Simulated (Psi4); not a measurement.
# Si2NH5F (SMILES F[SiH2]N[SiH2]): UCCSD/6-31G(d) (spherical functions)

What is the vertical ionisation energy of Si2NH5F at UCCSD/6-31G* (spherical functions)? 

The results are computed with Psi4 1.11.

4 further runs of the same task are left out: 4 set aside as unsound or not needed. Runs told in other sessions of the task aren't counted.

## 1. The structure to begin with

Si2NH5F: 9 atoms, total charge 0, spin state doublet. SMILES: `F[SiH2]N[SiH2]`. The coordinates come from a PBE0-D4/def2-TZVP relaxation. This is one conformer, not always the lowest.

Bond lengths: F1–Si2 1.600 Å, Si2–N3 1.712 Å, N3–Si4 1.736 Å, Si2–H5 1.480 Å, Si2–H6 1.477 Å, N3–H7 1.012 Å, Si4–H8 1.489 Å, Si4–H9 1.494 Å. Some angles: F1–Si2–N3 112.4°, Si2–N3–Si4 128.4°, F1–Si2–H5 106.1°, F1–Si2–H6 106.9°, N3–Si2–H5 109.2°, N3–Si2–H6 108.5°, Si2–N3–H7 115.7°, Si4–N3–H7 115.2°, N3–Si4–H8 106.6°, N3–Si4–H9 109.5°.

## 2. The energy at UCCSD/6-31G(d) (spherical functions)

Input file job.py:

```python
import psi4

psi4.set_memory('2200 MB')
psi4.set_num_threads(1)
psi4.set_output_file('psi4.out', False)

mol = psi4.geometry("""
0 2
F
Si 1 1.600246
N 2 1.711537 1 112.39074
Si 3 1.735808 2 128.38013 1 -87.09924
H 2 1.480254 1 106.10212 3 119.30613
H 2 1.477498 5 113.87365 1 -117.24676
H 3 1.011643 2 115.67555 6 -159.48388
H 4 1.48947 3 106.62122 7 169.1777
H 4 1.493549 8 110.97708 3 119.19123
symmetry c1
no_reorient
no_com
""")

options = {'reference': 'uhf', 'puream': True, 'e_convergence': 1e-09, 'd_convergence': 1e-08, 'scf_type': 'pk', 'num_frozen_docc': 12, 'maxiter': 100}
psi4.set_options(options)

energy_value = psi4.energy("ccsd/6-31G*", molecule=mol)
print('E =', round(energy_value, 9))
```

Command:

```
$ python job.py
```

psi4.out:

```text
[...]
  Running in c1 symmetry.
[...]
  Nuclear repulsion =  217.045219290877668
[...]
  Multiplicity = 2
[...]
  Nalpha       = 25
  Nbeta        = 24
[...]
    Number of basis functions: 74
[...]
   @UHF iter   1:  -734.58494023712831   -8.65656e-01   6.38707e-03 ADIIS/DIIS
[...]
   @UHF iter  14:  -734.69724891040369   -1.13687e-12   4.07251e-09 DIIS
[...]
   @S^2 Observed:                7.532544680E-01
[...]
    Orbital Energies [Eh]
    ---------------------
    Alpha Occupied:
       1A    -68.816177     2A    -68.784906     3A    -26.273209
       4A    -15.554988     5A     -6.168863     6A     -6.145825
       7A     -4.276118     8A     -4.275066     9A     -4.274720
      10A     -4.256555    11A     -4.248465    12A     -4.247989
      13A     -1.570989    14A     -1.152609    15A     -0.766180
      16A     -0.729688    17A     -0.665641    18A     -0.652178
      19A     -0.650395    20A     -0.587139    21A     -0.524449
      22A     -0.494925    23A     -0.480124    24A     -0.467221
      25A     -0.315419
    Alpha Virtual:
[...]
  @UHF Final Energy:  -734.69724891040369
   => Energetics <=
    Nuclear Repulsion Energy =            217.0452192908776681
    One-Electron Energy =               -1451.2066370040301990
    Two-Electron Energy =                 499.4641688027488726
    Total Energy =                       -734.6972489104036868
  UHF NO Occupations:
  HONO-2 :   23  A 1.9997578
  HONO-1 :   24  A 1.9987528
  HONO-0 :   25  A 1.0000000
  LUNO+0 :   26  A 0.0012472
  LUNO+1 :   27  A 0.0002422
[...]
 Multipole Moments:
 ------------------------------------------------------------------------------------
     Multipole            Electronic (a.u.)      Nuclear  (a.u.)        Total (a.u.)
 ------------------------------------------------------------------------------------
 L = 1.  Multiply by 2.5417464519 to convert [e a0] to [Debye]
 Dipole X            :          1.2589873           -0.9670872            0.2919001
 Dipole Y            :          1.0419275           -1.3478974           -0.3059699
 Dipole Z            :         -5.1805912            5.6944822            0.5138910
 Magnitude           :                                                    0.6655127
[...]
      * MP2 total energy                      = -735.174500467178632
[...]
      * CCSD total energy                     = -735.210921844407267
```

The script printed:

```text
E = -735.210921844
```

It took 59 s on 1 thread of Intel Xeon Platinum 8259CL at 2.50GHz (Skylake/Cascade Lake), shared host; peak memory 0.4 GiB.

## 3. The singlet cation, same level

Input file calc.inp:

```
memory 2200 mb

molecule {
  1 1
  F     -1.778200     1.208900    -1.181800
  Si    -0.288000     1.123600    -0.604900
  N      0.241500    -0.491400    -0.403000
  Si     0.023600    -1.533600     0.967900
  H      0.576300     1.799100    -1.598800
  H     -0.302800     1.779800     0.718800
  H      0.600400    -0.942200    -1.234500
  H     -0.246300    -0.650000     2.136200
  H      1.261800    -2.340700     1.182700
  symmetry c1
  no_reorient
  no_com
}

set basis 6-31G*
set reference rhf
set puream true
set e_convergence 1e-09
set d_convergence 1e-08
set scf_type pk
set num_frozen_docc 12

result, w = energy('ccsd', return_wfn=True)
print_variables()
```

Command:

```
$ psi4 -n 1 calc.inp calc.out
```

calc.out:

```text
[...]
  Running in c1 symmetry.
[...]
  Nuclear repulsion =  217.045251544568430
[...]
  Multiplicity = 1
[...]
  Nalpha       = 24
  Nbeta        = 24
[...]
    Number of basis functions: 74
[...]
   @RHF iter   1:  -734.28957998706449   -5.70294e-01   6.33440e-03 ADIIS/DIIS
[...]
   @RHF iter  13:  -734.41306328185351   -1.36424e-12   2.43966e-09 DIIS
[...]
    Orbital Energies [Eh]
    ---------------------
    Doubly Occupied:
       1A    -69.091654     2A    -68.986292     3A    -26.424704
       4A    -15.803376     5A     -6.446585     6A     -6.340173
       7A     -4.552686     8A     -4.549915     9A     -4.549606
      10A     -4.447499    11A     -4.446337    12A     -4.445333
      13A     -1.720399    14A     -1.381364    15A     -0.968162
      16A     -0.938447    17A     -0.854233    18A     -0.806595
      19A     -0.801870    20A     -0.793074    21A     -0.736086
      22A     -0.708199    23A     -0.666869    24A     -0.636735
[...]
  @RHF Final Energy:  -734.41306328185351
   => Energetics <=
    Nuclear Repulsion Energy =            217.0452515445684298
    One-Electron Energy =               -1440.7242431078946083
    Two-Electron Energy =                 489.2659282814727817
    Total Energy =                       -734.4130632818535105
[...]
 Multipole Moments:
 ------------------------------------------------------------------------------------
     Multipole            Electronic (a.u.)      Nuclear  (a.u.)        Total (a.u.)
 ------------------------------------------------------------------------------------
 L = 1.  Multiply by 2.5417464519 to convert [e a0] to [Debye]
 Dipole X            :         30.8752489          -30.4727786            0.4024702
 Dipole Y            :         -5.3140562            2.5441383           -2.7699179
 Dipole Z            :         14.7231275          -13.5508481            1.1722794
 Magnitude           :                                                    3.0345785
[...]
      * MP2 total energy                      = -734.898614205009039
[...]
      * CCSD total energy                     = -734.934473480744941
[...]
```

It took 31 s on 1 thread of Intel Xeon Platinum 8259CL at 2.50GHz (Skylake/Cascade Lake), shared host; peak memory 0.38 GiB.

## 4. What came out

At UCCSD/6-31G* (spherical functions), 12 core orbitals frozen:

```
                                                                   quantity          value
                                              doublet Si2NH5F: total energy  -735.21092 Eh
doublet Si2NH5F: HOMO energy (Hartree–Fock orbitals) (highest over α and β)       -8.58 eV
 doublet Si2NH5F: LUMO energy (Hartree–Fock orbitals) (lowest over α and β)        1.60 eV
              doublet Si2NH5F: correlation energy (12 core orbitals frozen)     -513.7 mEh
                         doublet Si2NH5F: ⟨S²⟩ of the reference determinant          0.753
                                             doublet Si2NH5F: T1 diagnostic          0.020
                                               singlet cation: total energy  -734.93447 Eh
                        singlet cation: HOMO energy (Hartree–Fock orbitals)      -17.33 eV
                        singlet cation: LUMO energy (Hartree–Fock orbitals)       -6.82 eV
                      singlet cation: HOMO–LUMO gap (Hartree–Fock orbitals)       10.50 eV
               singlet cation: correlation energy (12 core orbitals frozen)     -521.4 mEh
                                              singlet cation: T1 diagnostic          0.022
                         vertical ionisation energy (to the singlet cation)       7.523 eV
```

Removing an electron at fixed nuclei costs 7.52 eV (726 kJ/mol). With no_com the log's rotational constants are taken about the origin, not the centre of mass, so they aren't the molecule's. The T1 diagnostic (singlet cation) of 0.022 is above the customary mark for such species, so a single reference may not serve.
